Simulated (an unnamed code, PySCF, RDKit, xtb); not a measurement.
# Solving LiMgBC, step by step, part 2 of 2

Only the formula LiMgBC is given. Aim: find the structure of lowest free energy at 298.15 K, then its properties.

xtb, the unnamed code and PySCF; isolated molecules. The steps go on from the part before.

**13. Frequencies after a tight-binding relaxation (GFN2-xTB)**

File start.xyz:

```xyz
4
c939a
C     -1.745678     1.286326     2.059146
B     -1.083537     2.346951     2.648692
Li    -2.251876     2.451420     0.620054
Mg    -0.986048     0.469037     3.752918
```

Started as:

```sh
$ xtb start.xyz --gfn 2 --ohess tight
```

Log, cut to the lines that bear on the results:

```text
* xtb version 6.7.1
[...]
          :  # basis functions                  22          :
[...]
          :  # electrons                        10          :
[...]
          :  Hamiltonian                  GFN2-xTB          :
[...]
          :  net charge                          0          :
          :  unpaired electrons                  0          :
[...]
   *** convergence criteria satisfied after 25 iterations ***
[...]
   *** GEOMETRY OPTIMIZATION CONVERGED AFTER 15 ITERATIONS ***
[...]
   *** convergence criteria satisfied after 3 iterations ***
[...]
         ::                     SUMMARY                     ::
         :::::::::::::::::::::::::::::::::::::::::::::::::::::
         :: total energy              -3.974043177518 Eh    ::
         :: gradient norm              0.000270674039 Eh/a0 ::
         :: HOMO-LUMO gap              1.461591256730 eV    ::
         ::.................................................::
         :: SCC energy                -4.041038311482 Eh    ::
         :: -> isotropic ES            0.051113219323 Eh    ::
         :: -> anisotropic ES          0.011753642773 Eh    ::
         :: -> anisotropic XC         -0.009157438880 Eh    ::
         :: -> dispersion             -0.001797648157 Eh    ::
         :: repulsion energy           0.066995133964 Eh    ::
         :: add. restraining           0.000000000000 Eh    ::
         :: total charge              -0.000000000000 e     ::
         :::::::::::::::::::::::::::::::::::::::::::::::::::::
[...]
         5        2.0000           -0.2309068              -6.2833 (HOMO)
         6                         -0.1771943              -4.8217 (LUMO)
[...]
     #   Z          covCN         q      C6AA      α(0)
     1   6 C        2.457    -0.429    41.361    10.496
Molecule has the following symmetry elements: (sigma)
It seems to be the Cs point group
     2   5 B        2.052    -0.005    43.484    13.813
     3   3 Li       1.042     0.181    42.477    19.805
     4  12 Mg       1.661     0.253   112.775    24.976
[...]
          | TOTAL ENERGY               -3.974043177501 Eh   |
          | TOTAL ENTHALPY             -3.960735528216 Eh   |
          | TOTAL FREE ENERGY          -3.994513323016 Eh   |
          | GRADIENT NORM               0.000270701893 Eh/α |
[...]
```

**14. Electronic excitations (TD-PBE0/def2-SVPD)**

An in-house driver calls PySCF's response routines at TD-PBE0/def2-SVPD; it has no typed input.

Log:

```text
coarse grid: 4872 points
cycle   1  E = -269.8016737637  dE =  5.385e-01  |g| = 7.694e-01  |ddm| = 2.671e+00
cycle   2  E = -267.0571348536  dE =  2.745e+00  |g| = 2.253e+00  |ddm| = 4.628e+00
cycle   3  E = -270.0410738153  dE = -2.984e+00  |g| = 1.652e-01  |ddm| = 4.056e+00
cycle   4  E = -270.0114545595  dE =  2.962e-02  |g| = 2.846e-01  |ddm| = 7.947e-01
cycle   5  E = -270.0520975761  dE = -4.064e-02  |g| = 8.913e-02  |ddm| = 4.111e-01
cycle   6  E = -270.0548429947  dE = -2.745e-03  |g| = 3.995e-02  |ddm| = 1.074e-01
cycle   7  E = -270.0556057367  dE = -7.627e-04  |g| = 9.443e-03  |ddm| = 5.271e-02
cycle   8  E = -270.0556524673  dE = -4.673e-05  |g| = 1.225e-03  |ddm| = 1.640e-02
cycle   9  E = -270.0556531497  dE = -6.824e-07  |g| = 6.657e-04  |ddm| = 3.882e-03
final grid: 44800 points
cycle  10  E = -270.0804500360  dE =  4.766e-06  |g| = 8.532e-03  |ddm| = 3.548e-02
cycle  11  E = -270.0802742627  dE =  1.758e-04  |g| = 2.218e-02  |ddm| = 4.009e-02
cycle  12  E = -270.0804792818  dE = -2.050e-04  |g| = 3.896e-04  |ddm| = 3.005e-02
cycle  13  E = -270.0804793453  dE = -6.355e-08  |g| = 2.740e-04  |ddm| = 1.247e-03
cycle  14  E = -270.0804793709  dE = -2.555e-08  |g| = 1.737e-04  |ddm| = 5.879e-04
cycle  15  E = -270.0804793814  dE = -1.058e-08  |g| = 4.437e-05  |ddm| = 2.635e-04
cycle  16  E = -270.0804793826  dE = -1.202e-09  |g| = 3.633e-06  |ddm| = 9.653e-05
cycle  17  E = -270.0804793826  dE = -1.518e-11  |g| = 2.051e-06  |ddm| = 1.611e-05
converged SCF energy = -270.0804793826

Static polarisability (au): isotropic 117.278, principal 75.948 89.748 186.138

Singlet excitations
state   eV       nm        f      main configurations
  1   1.6868    735.0   0.00022   H-1->L 0.99
  2   1.7446    710.7   0.10420   H->L 0.92
  3   3.0380    408.1   0.09700   H->L+1 0.92
  4   3.2999    375.7   0.01324   H->L+2 0.89
  5   3.3862    366.1   0.00264   H-1->L+1 0.60, H-1->L+2 0.36
  6   3.6509    339.6   0.08160   H->L+3 0.95
  7   3.7427    331.3   0.02105   H-2->L 0.83, H-1->L+3 0.09
  8   3.7828    327.8   0.03112   H-1->L+2 0.56, H-1->L+1 0.38

Triplet excitations (Tamm-Dancoff, eV): 0.2740 1.3811 2.2028
```

The roots found:

| excited state | energy (eV) | strength |
| --- | --- | --- |
| 1 | 1.687 | 0.0002 |
| 2 | 1.745 | 0.1042 |
| 3 | 3.038 | 0.0970 |
| 4 | 3.300 | 0.0132 |
| 5 | 3.386 | 0.0026 |
| 6 | 3.651 | 0.0816 |
| 7 | 3.743 | 0.0210 |
| 8 | 3.783 | 0.0311 |

**15. NMR shieldings (GIAO PBE0/pcSseg-1)**

An in-house driver calls PySCF's response routines at GIAO PBE0/pcSseg-1; it has no typed input.

Log:

```text
coarse grid: 4872 points
cycle   1  E = -269.9035531887  dE =  5.614e-01  |g| = 7.970e-01  |ddm| = 2.292e+00
cycle   2  E = -268.1268718943  dE =  1.777e+00  |g| = 1.998e+00  |ddm| = 3.389e+00
cycle   3  E = -270.1522688788  dE = -2.025e+00  |g| = 1.074e-01  |ddm| = 2.904e+00
cycle   4  E = -270.1557856491  dE = -3.517e-03  |g| = 1.164e-01  |ddm| = 4.861e-01
cycle   5  E = -270.1610132738  dE = -5.228e-03  |g| = 4.134e-02  |ddm| = 1.494e-01
cycle   6  E = -270.1616099341  dE = -5.967e-04  |g| = 2.748e-02  |ddm| = 7.350e-02
cycle   7  E = -270.1618266217  dE = -2.167e-04  |g| = 9.561e-03  |ddm| = 3.709e-02
cycle   8  E = -270.1618692708  dE = -4.265e-05  |g| = 1.296e-03  |ddm| = 1.190e-02
cycle   9  E = -270.1618701634  dE = -8.926e-07  |g| = 5.001e-04  |ddm| = 2.984e-03
final grid: 44800 points
cycle  10  E = -270.1765578008  dE = -5.381e-06  |g| = 7.620e-03  |ddm| = 2.025e-02
cycle  11  E = -270.1764437668  dE =  1.140e-04  |g| = 1.885e-02  |ddm| = 3.117e-02
cycle  12  E = -270.1765777896  dE = -1.340e-04  |g| = 8.415e-04  |ddm| = 2.367e-02
cycle  13  E = -270.1765780378  dE = -2.482e-07  |g| = 2.711e-04  |ddm| = 1.175e-03
cycle  14  E = -270.1765780375  dE =  3.544e-10  |g| = 2.575e-04  |ddm| = 7.288e-04
cycle  15  E = -270.1765780690  dE = -3.154e-08  |g| = 3.760e-05  |ddm| = 3.615e-04
cycle  16  E = -270.1765780697  dE = -6.424e-10  |g| = 1.201e-05  |ddm| = 5.432e-05
converged SCF energy = -270.1765780697

GIAO shielding tensors (ppm)
atom      isotropic    diamagn.    paramagn.     s11        s22        s33       span
  0 C       60.710     259.566    -198.856   -116.666      3.106    295.689    412.355
  1 B      119.252     211.361     -92.109     31.899    111.042    214.816    182.917
  2 Li      87.948     102.121     -14.173     77.233     80.450    106.160     28.927
  3 Mg     625.062     710.831     -85.769    533.666    638.561    702.959    169.293
```

Isotropic shieldings (absolute, not shifts):

| atoms | shielding (ppm) |
| --- | --- |
| C1 | 60.7 |
| B2 | 119.3 |
| Li3 | 87.9 |
| Mg4 | 625.1 |

**16. The cation at the same geometry (PBE0/def2-TZVPD)**

File input.yaml:

```yaml
crystal:
  periodic: [false, false, false]
  atoms:
    - {symbol: C, position_ang: [-1.745678, 1.286326, 2.059146]}
    - {symbol: B, position_ang: [-1.083537, 2.346951, 2.648692]}
    - {symbol: Li, position_ang: [-2.251876, 2.451420, 0.620054]}
    - {symbol: Mg, position_ang: [-0.986048, 0.469037, 3.752918]}
basis:
  gaussian: {orbitals: def2-TZVPD}
total_charge: 1
magnetization: {spin_polarized: true, initial_magnetization: 1}
hamiltonian: {xc: pbe0}
```

Started as:

```sh
$ dft run input.yaml --threads 1 --pin off --max-ram 2610MiB --events-out events.jsonl --progress --plain --runs-dir runs
```

Log:

```text
Warning: RAYON_NUM_THREADS=1 ignored (pool sized by the plan → 1); use --threads N
[... 2 set-up lines as earlier in the session ...]
  parameter a = 0.25
  parameter kappa = 0.804
  parameter beta = 0.06672455060314922
  exchange = (1 - a)*pbe_x(kappa = kappa, mu = beta*pi^2/3) + a*exact_x
  correlation = pbe_c(beta = beta)
812 factors; their error is unknown
mean field evaluation 1: about -7321.8493 eV, gradient 7.0e1 eV
mean field evaluation 2: about -7237.2333 eV, gradient 9.5e1 eV
mean field evaluation 4: about -7346.3259 eV, gradient 9.9e0 eV
mean field evaluation 8: about -7346.9906 eV, gradient 3.9e-1 eV
mean field evaluation 16: about -7347.0401 eV, gradient 1.3e-3 eV
mean field -7347.04014659 eV, -269.9987453847 hartree, gradient 3.6e-5 eV, S^2 0.768840; 2 other end points of the search recorded, 0 dependent functions left out
reference -7347.04019234 eV, -269.9987470660 hartree; 13, 12 occupied and 113, 114 virtual orbitals, 812 factors
Total energy: -7347.04019234 eV, -269.9987470660 hartree
```

Run time: 18 s. Hardware: 1 thread of Intel Xeon at 2.50GHz (Skylake/Cascade Lake), shared host.

Difference from the parent: 6.17 eV.

**17. The anion at the same geometry (PBE0/def2-TZVPD)**

input.yaml, as its differences from that of step 16:

```diff
@@ -8,5 +8,11 @@
 basis:
-  gaussian: {orbitals: def2-TZVPD}
-total_charge: 1
-magnetization: {spin_polarized: true, initial_magnetization: 1}
-hamiltonian: {xc: pbe0}
+  gaussian:
+    orbitals: def2-TZVPD
+total_charge: -1
+magnetization:
+  spin_polarized: true
+  initial_magnetization: 1
+hamiltonian:
+  xc: pbe0
+scf:
+  lower_state_search: "off"
```

Started as:

```sh
$ dft run input.yaml --threads 1 --pin off --max-ram 2610MiB --events-out events.jsonl --progress --plain --runs-dir runs
```

Log, cut to the lines that bear on the results:

```text
Warning: RAYON_NUM_THREADS=1 ignored (pool sized by the plan → 1); use --threads N
[... 2 set-up lines as earlier in the session ...]
[...]
812 factors; their error is unknown
[...]
mean field -7354.28797175 eV, -270.2650980464 hartree, gradient 9.2e-6 eV, S^2 0.772451; 0 other end points of the search recorded, 0 dependent functions left out
reference -7354.28800159 eV, -270.2650991430 hartree; 14, 13 occupied and 112, 113 virtual orbitals, 812 factors
Total energy: -7354.28800159 eV, -270.2650991430 hartree
Checks for a lower state left out: stability, starts, cluster_reference, orbital_swaps, neighbouring_geometries, increment
```

Run time: 9.9 s. Hardware: 1 thread of Intel Xeon at 2.50GHz (Skylake/Cascade Lake), shared host.

Parent less the species with the added electron: 1.08 eV.

**18. The triplet at the same geometry (PBE0/def2-TZVPD)**

File input.yaml:

```yaml
crystal:
  periodic: [false, false, false]
  atoms:
    - symbol: C
      position_ang: [-1.745678, 1.286326, 2.059146]
    - symbol: B
      position_ang: [-1.083537, 2.346951, 2.648692]
    - symbol: Li
      position_ang: [-2.251876, 2.451420, 0.620054]
    - symbol: Mg
      position_ang: [-0.986048, 0.469037, 3.752918]
basis:
  gaussian: {orbitals: def2-TZVPD}
magnetization: {spin_polarized: true, initial_magnetization: 2}
hamiltonian: {xc: {name: PBE0}}
```

Started as:

```sh
$ dft run input.yaml --threads 1 --pin off --max-ram 2610MiB --events-out events.jsonl --progress --plain --runs-dir runs
```

Log, cut to the lines that bear on the results:

```text
Warning: RAYON_NUM_THREADS=1 ignored (pool sized by the plan → 1); use --threads N
[... 7 set-up lines as earlier in the session ...]
812 factors; their error is unknown
mean field evaluation 1: about -7332.6069 eV, gradient 5.6e1 eV
mean field evaluation 2: about -7191.9733 eV, gradient 1.0e2 eV
mean field evaluation 4: about -7349.4759 eV, gradient 2.0e1 eV
mean field evaluation 8: about -7352.8538 eV, gradient 2.0e-1 eV
mean field evaluation 16: about -7352.8998 eV, gradient 2.3e-3 eV
mean field evaluation 32: about -7352.1527 eV, gradient 5.1e0 eV
mean field -7352.89983863 eV, -270.2140850951 hartree, gradient 4.9e-5 eV, S^2 2.009269; 2 other end points of the search recorded, 0 dependent functions left out
reference -7352.89987594 eV, -270.2140864662 hartree; 14, 12 occupied and 112, 114 virtual orbitals, 812 factors
Total energy: -7352.89987594 eV, -270.2140864662 hartree
```

Wall time 19 s (1 thread of Intel Xeon at 2.50GHz (Skylake/Cascade Lake), shared host).

It lies 0.31 eV above the singlet.

**19. Stability of the closed-shell solution (PBE0/def2-SVP)**

File job.py:

```python
# [Li-]1[B]2[Mg][C+]12
from pyscf import gto, dft

mol = gto.M(
    atom=[
    ('C', (-1.745678, 1.286326, 2.059146)),
    ('B', (-1.083537, 2.346951, 2.648692)),
    ('Li', (-2.251876, 2.451420, 0.620054)),
    ('Mg', (-0.986048, 0.469037, 3.752918)),
],
    basis='def2-svp',
    max_memory=1860,
    charge=0,
    verbose=3,
)

calc0 = dft.RKS(mol, xc='pbe0')
calc0 = calc0.density_fit(auxbasis='def2-universal-jkfit')
calc0.max_cycle = 100
calc0.grids.level = 3
calc0.kernel()
if not calc0.converged:
    calc0 = calc0.newton().run(calc0.mo_coeff, calc0.mo_occ)

e_tot = calc0.e_tot
print('Final energy', e_tot)
mo_i, mo_e, stable_i, stable_e = calc0.stability(internal=True, external=True, return_status=True)
print('stable: internal', stable_i, 'external', stable_e)
```

Started as:

```sh
$ OMP_NUM_THREADS=1 python job.py
```

Log:

```text
converged SCF energy = -270.07694842482
Final energy -270.0769484248204
<class 'pyscf.df.df_jk.DFRKS'> wavefunction is stable in the internal stability analysis
<class 'pyscf.df.df_jk.DFRKS'> wavefunction is stable in the real -> complex stability analysis
<class 'pyscf.df.df_jk.DFRKS'> wavefunction has an RHF/RKS -> UHF/UKS instability
stable: internal True external False
```

The stability test flags a direction of broken symmetry, so one determinant of this kind may describe the structure poorly.

**20. Outcome**

The summary covers parts 1 to 2.

| quantity | value |
| --- | --- |
| lowest structure found | [Li]1[B]2[Mg][C]12 ‡, singlet, Cs |
| next finalist | [Mg][C]1[Li][B]1 ‡, triplet, 8.7 kcal/mol higher in G |
| share at equilibrium, among the finalists | 100.0 % |
| funnel | 17 starts, 4 minima at GFN2-xTB, 6 screening runs, 5 relaxed, 2 ranked |
| harmonic wavenumbers, lowest and highest (B3LYP-D4/def2-TZVP) | 27 and 1474 cm⁻¹ |
| rotational constants, same geometry | 1.329, 0.1713, 0.1517 cm⁻¹ |
| dipole moment (PBE0/def2-TZVPD) | 2.45 D |
| HOMO energy (PBE0/def2-TZVPD) | -4.77 eV |
| LUMO energy (PBE0/def2-TZVPD) | -2.43 eV |
| HOMO–LUMO gap (PBE0/def2-TZVPD) | 2.34 eV |
| lowest excitation (TD-PBE0/def2-SVPD) | 1.69 eV (f = 0.000) |
| strongest of the states computed, same level | 1.74 eV (f = 0.104) |
| lowest triplet excitation, same level, Tamm-Dancoff | 0.27 eV |
| vertical ionisation energy | 6.17 eV |
| vertical electron affinity | 1.08 eV |
| vertical triplet less singlet | +0.31 eV |

In words: `[Li]1[B]2[Mg][C]12` ‡ comes out lowest. The margin of 8.7 kcal/mol over the next finalist is beyond the usual error of the last level; it says nothing of structures that weren't ranked. B3LYP-D4/def2-TZVP and MP2/def2-TZVPP already put its bonding pattern lowest among the structures in one piece; HF/def2-TZVPP favours the triplet [Mg][C]1[Li][B]1 ‡. A large T1 diagnostic among the finalists warns that one reference determinant may not suffice. It concerns: the winner. The stability test flags a direction of broken symmetry, so one determinant of this kind may describe the structure poorly. Lowest found is not proven lowest: the search is finite, and each finalist counts with one conformer. Bonds to the alkali or alkaline-earth atom are largely ionic, and its place along soft bends is ill-defined.

‡ marks the bonded skeleton alone, with all bonds drawn single: no Lewis structure was assigned that passes a check against the bond lengths.
